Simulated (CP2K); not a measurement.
# PM3 run of As4 (arsenic tetramer)

What is the vertical singlet–triplet gap of As4 (arsenic tetramer) at PM3? 

Program for the calculation: CP2K 2026.2.

7 further runs of the same task are left out: 4 that didn't finish, 3 set aside as unsound or not needed.

**1. The molecule**

As4: 4 atoms, total charge 0, spin state singlet. As SMILES, `[As]12[As]3[As]1[As]23`. The shape is that of a PBE0-D4/def2-TZVP optimisation.

Bond lengths: As1–As2 2.424 Å, As1–As3 2.424 Å, As2–As3 2.424 Å, As1–As4 2.424 Å, As2–As4 2.424 Å, As3–As4 2.424 Å. Some angles: As1–As2–As3 60.0°, As1–As2–As4 60.0°, As3–As2–As4 60.0°, As2–As1–As3 60.0°, As2–As1–As4 60.0°, As3–As1–As4 60.0°, As1–As3–As2 60.0°, As1–As3–As4 60.0°, As2–As3–As4 60.0°, As1–As4–As2 60.0°.

**2. A single-point energy at PM3**

File run.inp:

```
&GLOBAL
 PROJECT_NAME run
 RUN_TYPE ENERGY
 PRINT_LEVEL MEDIUM
&END

&FORCE_EVAL
 METHOD QUICKSTEP
 &DFT
  CHARGE 0
  MULTIPLICITY 1
  &QS
   METHOD PM3
   EPS_DEFAULT 1.0E-10
   &SE
    &COULOMB
     CUTOFF [angstrom] 50
     RC_RANGE [angstrom] 0
    &END
    &EXCHANGE
     CUTOFF [angstrom] 50
     RC_RANGE [angstrom] 0
    &END
   &END
  &END
  &POISSON
   PERIODIC NONE
   POISSON_SOLVER ANALYTIC
  &END
  &SCF
   SCF_GUESS ATOMIC
   EPS_SCF 1.0E-07
   MAX_SCF 150
   ADDED_MOS 4
   &DIAGONALIZATION
    ALGORITHM STANDARD
   &END
   &MIXING
    METHOD DIRECT_P_MIXING
    ALPHA 0.4
   &END
  &END
  &PRINT
   &MOMENTS
    PERIODIC F
    REFERENCE COM
    MAX_MOMENT 1
   &END
   &MO ON
    ENERGIES T
    OCCUPATION_NUMBERS T
    NDIGITS 6
    &EACH
     QS_SCF 0
    &END
    ADD_LAST NUMERIC
   &END
   &HIRSHFELD OFF
   &END
  &END
 &END
 &SUBSYS
  &CELL
   ABC [angstrom] 10.3 10.3 10
   PERIODIC NONE
  &END
  &COORD
   As     0.408230    -1.037610     0.980150
   As    -0.244980     1.281220     0.708840
   As    -1.243230    -0.430680    -0.687660
   As     1.079970     0.187070    -1.001320
  &END
  &TOPOLOGY
   &CENTER_COORDINATES
   &END
  &END
 &END
&END
```

Launch:

```sh
$ OMP_NUM_THREADS=1 cp2k.psmp run.inp > run.out
```

Standard output, cut to the lines that bear on the results:

```text
CP2K| version string:                                       CP2K version 2026.2
[...]
 GLOBAL| Method name                                                        CP2K
[...]
 GLOBAL| Run type                                                         ENERGY
[...]
                             - Atoms:                                          4
[...]
                             - Spherical basis functions:                     16
[...]
 Number of electrons:                                                         20
[...]
     1 P_Mix/Diag. 0.40E+00    0.0     0.73139726       -15.5668332191 -1.56E+01
[...]
    12 DIIS/Diag.  0.11E-07    0.0     0.00000002       -18.4313627334 -1.42E-14
  *** SCF run converged in    12 steps ***
  Core-core repulsion energy [eV]:                            746.22201557495896
  Core Hamiltonian energy [eV]:                              -759.33010178656741
  Two-electron integral energy [eV]:                         -976.86960025110386
  Electronic energy [eV]:                                   -1247.76490191211929
  Total energy [eV]:                                         -501.54288633716038
  Atomic reference energy [eV]:                               503.07135395241966
  Heat of formation [kcal/mol]:                                35.24730334383219
[...]
 SE_DIPOLE| Moment [Debye]         -0.00000002       0.00000418       0.00000049
 SE_DIPOLE| Derivative [a.u.]       0.00000000       0.00000000       0.00000000
 ENERGY| Total FORCE_EVAL ( QS ) energy [hartree]            -18.431362733370097
[...]
```

Run time: 0.2 s. Hardware: 1 thread of Arm Neoverse V2, shared host.

**3. The triplet, same level**

File gas.inp:

```
&GLOBAL
 PROJECT_NAME gas
 RUN_TYPE ENERGY
 PRINT_LEVEL MEDIUM
&END

&FORCE_EVAL
 METHOD QS
 &DFT
  CHARGE 0
  MULTIPLICITY 3
  SPIN_POLARIZED T
  &QS
   METHOD PM3
   EPS_DEFAULT 1.0E-10
   &SE
    &COULOMB
     CUTOFF [angstrom] 50
     RC_RANGE [angstrom] 0
    &END
    &EXCHANGE
     CUTOFF [angstrom] 50
     RC_RANGE [angstrom] 0
    &END
   &END
  &END
  &POISSON
   PERIODIC NONE
   POISSON_SOLVER ANALYTIC
  &END
  &SCF
   SCF_GUESS ATOMIC
   EPS_SCF 1.0E-07
   MAX_SCF 40
   &OT ON
    MINIMIZER CG
    PRECONDITIONER FULL_SINGLE_INVERSE
   &END
   &OUTER_SCF
    EPS_SCF 1.0E-07
    MAX_SCF 10
   &END
  &END
  &PRINT
   &MOMENTS
    PERIODIC F
    REFERENCE COM
    MAX_MOMENT 1
   &END
   &MO_CUBES
    NLUMO 3
    NHOMO -1
    WRITE_CUBE F
   &END
   &HIRSHFELD OFF
   &END
  &END
 &END
 &SUBSYS
  &CELL
   ABC [angstrom] 10.3 10.3 10
   PERIODIC NONE
  &END
  &COORD
   As     0.408230    -1.037610     0.980150
   As    -0.244980     1.281220     0.708840
   As    -1.243230    -0.430680    -0.687660
   As     1.079970     0.187070    -1.001320
  &END
  &TOPOLOGY
   &CENTER_COORDINATES
   &END
  &END
 &END
&END
```

Launch:

```sh
$ OMP_NUM_THREADS=1 cp2k.psmp -i gas.inp -o gas.out
```

Standard output, cut to the lines that bear on the results:

```text
CP2K| version string:                                       CP2K version 2026.2
[...]
 GLOBAL| Method name                                                        CP2K
[...]
 GLOBAL| Run type                                                         ENERGY
[...]
                             - Atoms:                                          4
[...]
                             - Spherical basis functions:                     16
[...]
 Number of electrons:                                                         11
[...]
     1 OT CG       0.80E-01    0.0     0.15655310       -16.2494522471 -1.62E+01
[...]
    40 OT CG       0.71E+00    0.0     0.00000009       -18.3643447872 -2.63E-12
  *** SCF run converged in    40 steps ***
  Core-core repulsion energy [eV]:                            746.22201557495896
  Core Hamiltonian energy [eV]:                              -756.18035440146946
  Two-electron integral energy [eV]:                         -979.52179290489187
  Electronic energy [eV]:                                   -1245.94125085391534
  Total energy [eV]:                                         -499.71923527895643
  Atomic reference energy [eV]:                               503.07135395241966
  Heat of formation [kcal/mol]:                                77.30169913219949
[...]
 SE_DIPOLE| Moment [Debye]          0.06779826       0.11923057      -0.02374429
 SE_DIPOLE| Derivative [a.u.]       0.00000000       0.00000000       0.00000000
 *** WARNING in qs_scf_post_se.F:140 :: Printing of MO cube files not ***
 *** implemented for Semi-Empirical method.                           ***
 ENERGY| Total FORCE_EVAL ( QS ) energy [hartree]            -18.364344787211341
[...]
```

It took 1.7 s on 1 thread of Arm Neoverse V2, shared host.

**4. Outcome**

At PM3:

| quantity | value |
| --- | --- |
| singlet: total energy | -18.43136 Eh |
| singlet: dipole moment | 0.00 D |
| singlet: HOMO energy | -10.47 eV |
| singlet: LUMO energy | -2.40 eV |
| singlet: HOMO–LUMO gap | 8.07 eV |
| singlet: heat of formation | 35.2 kcal/mol |
| triplet: total energy | -18.36434 Eh |
| triplet: dipole moment | 0.14 D |
| triplet: heat of formation | 77.3 kcal/mol |
| vertical energy of the triplet above the singlet | 1.824 eV |

At this shape the triplet lies 1.82 eV (176 kJ/mol) above the singlet.
